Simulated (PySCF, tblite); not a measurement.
**C4H8SeSi: geometry, infrared bands and NMR shifts**

Wanted: the infrared bands and NMR shifts of C4H8SeSi (`C=CC(=C)[Se][SiH3]`), by calculation.

The runs use tblite 0.8.0 and PySCF 2.14.0, with density-fitted response routines of our own; the level of theory stands in each step. All values are computed, except where a source is named. Atoms count from 0, in the outputs and in this text.

### 1 Starting geometry

14 atoms, charge 0, multiplicity 1; geometry from: force field or distance geometry start.

Bonds of the start (Å): C0–C1 1.33, C1–C2 1.47, C2–C3 1.32, C2–Se4 1.94, Se4–Si5 2.29, C0–H6 1.09, C0–H7 1.07, C1–H8 1.10, C3–H9 1.09, C3–H10 1.09, Si5–H11 1.47, Si5–H12 1.47, Si5–H13 1.47.

### 2 Optimising the geometry with GFN2-xTB

What the job is given:

```
{"job": {"kind": "relax", "xc": "GFN2-xTB", "basis": "xTB"}, "charge": 0, "multiplicity": 1}
C      1.827100    -0.093700    -1.373200
C      1.449400    -0.554200    -0.189400
C      0.463400     0.107300     0.685400
C      0.129300    -0.415700     1.850100
Se    -0.398600     1.762600     0.170500
Si    -2.068300     0.625800    -0.907100
H      1.400700     0.818900    -1.790400
H      2.560700    -0.622300    -1.952900
H      1.920300    -1.479800     0.168200
H     -0.601900     0.058200     2.502600
H      0.578000    -1.348800     2.198000
H     -2.766500    -0.237000     0.063100
H     -3.018200     1.584300    -1.481500
H     -1.476200    -0.206000    -1.970600
```

Started as:

```console
$ OMP_NUM_THREADS=1 python probes_run.py task.json out
```

One launch serves the whole session: the jobs run in the order shown.

The program printed:

```text
step      E/eV     max force
  0    -476.30805    1.022
  1    -476.33404    0.845
  2    -476.35081    0.339
  3    -476.35975    0.274
  4    -476.36643    0.324
  5    -476.37282    0.190
  6    -476.37517    0.125
  7    -476.37653    0.091
  8    -476.37747    0.101
  9    -476.37814    0.064
 10    -476.37860    0.063
 11    -476.37911    0.079
 12    -476.37991    0.103
 13    -476.38088    0.094
 14    -476.38168    0.070
 15    -476.38210    0.037
 16    -476.38237    0.057
 17    -476.38268    0.057
 18    -476.38303    0.062
 19    -476.38335    0.049
 20    -476.38360    0.031
 21    -476.38381    0.042
 22    -476.38403    0.044
 23    -476.38424    0.041
 24    -476.38445    0.047
 25    -476.38470    0.057
 26    -476.38504    0.051
 27    -476.38544    0.060
 28    -476.38580    0.049
 29    -476.38606    0.038
 30    -476.38627    0.046
 31    -476.38647    0.042
 32    -476.38666    0.043
 33    -476.38681    0.045
 34    -476.38694    0.035
 35    -476.38704    0.024
 36    -476.38713    0.022
 37    -476.38720    0.027
 38    -476.38728    0.028
 39    -476.38739    0.031
 40    -476.38753    0.033
 41    -476.38764    0.029
 42    -476.38770    0.017
 43    -476.38773    0.013
 44    -476.38775    0.012
 45    -476.38777    0.012
 46    -476.38779    0.010
 47    -476.38781    0.012
 48    -476.38783    0.011
 49    -476.38786    0.014
 50    -476.38788    0.014
 51    -476.38790    0.013
 52    -476.38792    0.012
 53    -476.38794    0.013
 54    -476.38796    0.016
 55    -476.38799    0.012
 56    -476.38802    0.017
 57    -476.38807    0.019
 58    -476.38814    0.032
 59    -476.38825    0.043
 60    -476.38838    0.042
 61    -476.38850    0.028
 62    -476.38860    0.032
 63    -476.38870    0.030
 64    -476.38885    0.038
 65    -476.38911    0.049
 66    -476.38943    0.047
 67    -476.38975    0.044
 68    -476.39005    0.041
 69    -476.39033    0.042
 70    -476.39059    0.041
 71    -476.39079    0.033
 72    -476.39089    0.024
 73    -476.39095    0.020
 74    -476.39100    0.030
 75    -476.39107    0.025
 76    -476.39113    0.010
```

Hardware: 1 thread of Arm Neoverse V2, shared host.

Relaxation path: (not every step is listed)

```csv
step,energy from step 0 (eV),largest force (eV/Å)
0,0.0000,1.0219
1,-0.0260,0.8445
2,-0.0428,0.3386
3,-0.0517,0.2743
4,-0.0584,0.3236
5,-0.0648,0.1900
6,-0.0671,0.1253
7,-0.0685,0.0908
8,-0.0694,0.1015
14,-0.0736,0.0696
20,-0.0756,0.0309
26,-0.0770,0.0513
32,-0.0786,0.0433
38,-0.0792,0.0277
44,-0.0797,0.0122
50,-0.0798,0.0137
56,-0.0800,0.0168
62,-0.0806,0.0318
68,-0.0820,0.0414
71,-0.0827,0.0332
72,-0.0828,0.0235
73,-0.0829,0.0195
74,-0.0830,0.0301
75,-0.0830,0.0251
76,-0.0831,0.0100
```

Distances of close pairs at the start and the end, largest changes first:

```csv
bond,before (Å),after (Å),change (Å)
C1–C2,1.475,1.452,-0.023
Se4–Si5,2.289,2.274,-0.015
C1–H8,1.098,1.084,-0.015
Si5–H13,1.474,1.461,-0.014
C3–H10,1.092,1.079,-0.013
Si5–H11,1.474,1.461,-0.013
C3–H9,1.089,1.077,-0.012
C0–H6,1.090,1.079,-0.011
```

The final coordinates are the input of the step that follows.

### 3 Harmonic vibrations with GFN2-xTB

What the job is given:

```
{"job": {"kind": "ir", "xc": "GFN2-xTB", "basis": "xTB"}, "charge": 0, "multiplicity": 1}
C      1.705915    -0.075856    -1.364929
C      1.363343    -0.572186    -0.184114
C      0.460057     0.049838     0.767542
C      0.278899    -0.414786     2.001265
Se    -0.513475     1.646923     0.227575
Si    -2.072693     0.597901    -1.053485
H      1.318106     0.868635    -1.713488
H      2.392980    -0.585258    -2.017699
H      1.778886    -1.514634     0.152658
H     -0.386411     0.064710     2.699035
H      0.804995    -1.288193     2.353975
H     -2.865045    -0.282408    -0.197986
H     -2.862673     1.688269    -1.607020
H     -1.403564    -0.183429    -2.090474
```

The program printed:

```text
mode    cm-1     km/mol
  1      35.8      1.11
  2      58.0      0.02
  3      93.9      0.46
  4     113.7      0.11
  5     199.9      0.17
  6     317.0      1.94
  7     363.2     13.07
  8     374.7     20.56
  9     437.8      0.16
 10     509.3     29.54
 11     519.6     19.30
 12     546.4      9.90
 13     609.0      0.07
 14     726.8      9.81
 15     742.2    146.42
 16     751.1    634.80
 17     785.2    190.61
 18     876.7     40.30
 19     889.1      0.88
 20     895.7      0.82
 21     994.7     11.92
 22     998.0     15.64
 23    1173.6     33.05
 24    1276.3      1.59
 25    1381.7      5.34
 26    1402.1      0.46
 27    1626.2     14.43
 28    1669.2      2.39
 29    2274.8    270.51
 30    2282.7    153.56
 31    2326.3    226.42
 32    3037.3     32.21
 33    3079.7     15.33
 34    3086.8     27.17
 35    3122.5     20.85
 36    3131.9     43.16
```

Which atoms move in the most intense modes:

```csv
cm⁻¹,km/mol,atoms
742,146.4,"H12 59 %, H13 21 %, H11 15 %"
751,634.8,"H12 39 %, H11 30 %, H13 23 %"
785,190.6,"H13 49 %, H11 47 %"
877,40.3,"H9 34 %, H10 28 %, C3 19 %"
2275,270.5,"H11 65 %, H13 31 %"
2283,153.6,"H13 65 %, H11 32 %"
2326,226.4,H12 96 %
3132,43.2,H7 81 %
```

### 4 NMR shieldings: PBE0/pcSseg-1

The job, as its differences from that of step 3:

```diff
@@ -1,2 +1,2 @@
-{"job": {"kind": "ir", "xc": "GFN2-xTB", "basis": "xTB"}, "charge": 0, "multiplicity": 1}
+{"job": {"kind": "nmr", "xc": "PBE0", "basis": "pcSseg-1"}, "charge": 0, "multiplicity": 1}
 C      1.705915    -0.075856    -1.364929
```

With the program's defaults for keys left out, this is: GIAO PBE0/pcSseg-1 NMR shielding, non-relativistic, gas phase.

The program printed:

```text
coarse grid: 54240 points
cycle   1  E = -2847.3283493035  dE = -4.624e-01  |g| = 7.132e-01  |ddm| = 3.667e+00
cycle   2  E = -2847.3370321498  dE = -8.683e-03  |g| = 4.474e-01  |ddm| = 5.989e-01
cycle   3  E = -2847.3614504953  dE = -2.442e-02  |g| = 1.105e-01  |ddm| = 3.604e-01
cycle   4  E = -2847.3638856144  dE = -2.435e-03  |g| = 4.289e-02  |ddm| = 1.306e-01
cycle   5  E = -2847.3643418518  dE = -4.562e-04  |g| = 1.111e-02  |ddm| = 4.589e-02
cycle   6  E = -2847.3643771185  dE = -3.527e-05  |g| = 1.764e-03  |ddm| = 1.439e-02
cycle   7  E = -2847.3643778599  dE = -7.415e-07  |g| = 8.645e-04  |ddm| = 2.715e-03
final grid: 112808 points
cycle   8  E = -2847.3644010033  dE =  5.872e-08  |g| = 1.065e-03  |ddm| = 2.522e-03
cycle   9  E = -2847.3644008390  dE =  1.644e-07  |g| = 1.353e-03  |ddm| = 2.070e-03
cycle  10  E = -2847.3644012578  dE = -4.188e-07  |g| = 1.001e-04  |ddm| = 1.208e-03
cycle  11  E = -2847.3644012606  dE = -2.854e-09  |g| = 1.522e-05  |ddm| = 1.159e-04
cycle  12  E = -2847.3644012607  dE = -6.048e-11  |g| = 3.325e-06  |ddm| = 1.418e-05
converged SCF energy = -2847.3644012607

GIAO shielding tensors (ppm)
atom      isotropic    diamagn.    paramagn.     s11        s22        s33       span
  0 C       56.542     255.593    -199.051    -49.731     54.617    164.741    214.472
  1 C       45.006     252.983    -207.977    -64.245     56.381    142.881    207.126
  2 C       35.117     258.843    -223.726    -67.330     46.898    125.783    193.112
  3 C       50.875     252.716    -201.841    -52.949     67.406    138.168    191.117
  4 Se    1933.972    3001.104   -1067.132   1540.617   1669.373   2591.926   1051.310
  5 Si     404.886     879.632    -474.747    353.161    401.706    459.789    106.628
  6 H       25.279      32.280      -7.001     21.647     23.162     31.027      9.380
  7 H       25.948      28.991      -3.044     24.011     25.427     28.406      4.395
  8 H       25.046      31.886      -6.840     23.140     24.661     27.337      4.198
  9 H       25.427      31.179      -5.753     21.714     22.866     31.700      9.986
 10 H       25.656      31.065      -5.409     22.469     24.352     30.147      7.679
 11 H       27.127      29.081      -1.954     22.717     25.135     33.530     10.813
 12 H       27.180      28.702      -1.522     23.394     24.459     33.688     10.294
 13 H       27.009      29.427      -2.418     22.275     26.470     32.283     10.008
```

It took 30 s on 1 thread of Arm Neoverse V2, shared host; peak memory 0.74 GiB.

The references, computed at this level on geometries of the same kind, shield at (ppm): 1H TMS 31.72, 13C TMS 186.9, 29Si TMS 349.2, 77Se Me2Se 1758. Their shielding less the atom's gives the shift. The references are single molecules in the gas phase. Atoms listed in one row are averaged.

```csv
atoms,environment,σ (ppm),δ (ppm)
C2,fully substituted alkene carbon,35.1,151.8
C1,alkene CH,45.0,141.9
C3,terminal =CH2 carbon,50.9,136.1
C0,terminal =CH2 carbon,56.5,130.4
H8,hydrogen on an alkene CH,25.05,6.67
H6,hydrogen on a terminal =CH2 carbon,25.28,6.44
H9,hydrogen on a terminal =CH2 carbon,25.43,6.29
H10,hydrogen on a terminal =CH2 carbon,25.66,6.06
H7,hydrogen on a terminal =CH2 carbon,25.95,5.77
"H11, H12, H13",hydrogen on a silicon bonded to Se,27.11,4.61
Se4,"selenium bonded to C, Si",1934,-176
Si5,"silicon bonded to Se, 3 H",404.9,-55.7
```

Charges from the same density, by scheme (e):

```csv
atoms,Mulliken,IAO,Hirshfeld,ESP fit
C0,-0.11,-0.30,-0.09,-0.29
C1,-0.11,-0.15,-0.05,-0.24
C2,-0.42,-0.11,-0.02,0.25
C3,0.00,-0.30,-0.10,-0.42
Se4,-0.27,-0.09,-0.02,-0.20
Si5,0.52,0.49,0.27,0.23
```

Mayer bond orders: C0–C1 1.92, C1–C2 1.05, C2–C3 1.86, C2–Se4 1.04, Se4–Si5 0.92.

The fields below are evaluated on a grid from the run's orbitals.

Frontier orbitals at PBE0/pcSseg-1, with the share of their density that lies nearest to each atom:

```csv
orbital,energy (eV),lies on
HOMO,-6.68,Se4 70 %
LUMO,-1.16,"C3 24 %; C0, C2 about 18 % each; C1 11 %"
```

ELF in a plane through or near 5 of the atoms.

Ten even steps from ' ' (0.00) to '@' (1.00):
```
                                                        
                                                        
                        ..                              
                    ::@@@@%%..                          
                    ==@@@@@@==                          
              ..----**@@@@@@..                          
              --**##==..**--    ::..                    
              ..--++**####==::--==--::..........        
                  ..++--++****==**##==::++%%@@%%::      
                  ..++##--**++==##**....##@@@@@@%%      
                ::==**%%##--::--**++....%%@@@@@@%%      
              ..--****++==    ..::--::::%%@@@@@@++      
              ..::++%%##++++--    ........--++==        
                ..==**..--@@@@==                        
                ::##@@%%**##%%==                        
                ::%%@@%%::....                          
                  ++%%++..                              
                                                        
                                                        
                                                        
```
The map spans 12.4 Å across and 10.6 Å up, centred on the molecule. Atoms in the plane (x, y in Å): C0 (-1.0, -1.8), C2 (-0.7, 0.6), C3 (-1.2, 1.8), H9 (-0.8, 2.7), H12 (3.6, -0.1).

On the surface of density 0.002 e/bohr³ the electrostatic potential runs from -0.73 V near Se4 to 1.14 V near H12.

### 5 Summary of results

| quantity | value |
| --- | --- |
| strongest single infrared mode (GFN2-xTB) | 751 cm⁻¹, 635 km/mol |
| zero-point energy (GFN2-xTB) | 61.1 kcal/mol |
| 13C shifts against TMS (PBE0/pcSseg-1) | 151.8, 141.9, 136.1, 130.4 ppm |
| 1H shifts against TMS (PBE0/pcSseg-1, means over atoms taken as alike) | 6.67, 6.44, 6.29, 6.06, 5.77, 4.61 ppm |
| 77Se shifts against Me2Se (PBE0/pcSseg-1) | -176 ppm |
| 29Si shifts against TMS (PBE0/pcSseg-1) | -55.7 ppm |
| surface potential, least and greatest | -0.73 V and 1.14 V |

The optimisation took 76 steps and gained 0.083 eV; among the close pairs (by a distance rule), C1–C2 changed most, from 1.475 to 1.452 Å. All 36 modes are real, so the xTB geometry is a minimum. The strongest single mode, at 751 cm⁻¹, is spread over several atoms, H12, H11, H13 among them. GFN2-xTB is a fitted tight-binding method: band positions and strengths are rough. Its intensities can rank the bands wrongly. H8 (hydrogen on an alkene CH) lies farthest downfield among hydrogen, at 6.67 ppm; olefinic region. At PBE0/pcSseg-1: The largest span, 1051 ppm, is at Se4, where the paramagnetic term is -1067 ppm. By nearest atom (PBE0/pcSseg-1), the HOMO sits on Se4 70 % and the LUMO on C3 24 %; C0, C2 about 18 % each. Spin-orbit coupling is left out, which matters for shieldings and couplings at and beside the heavy atoms.
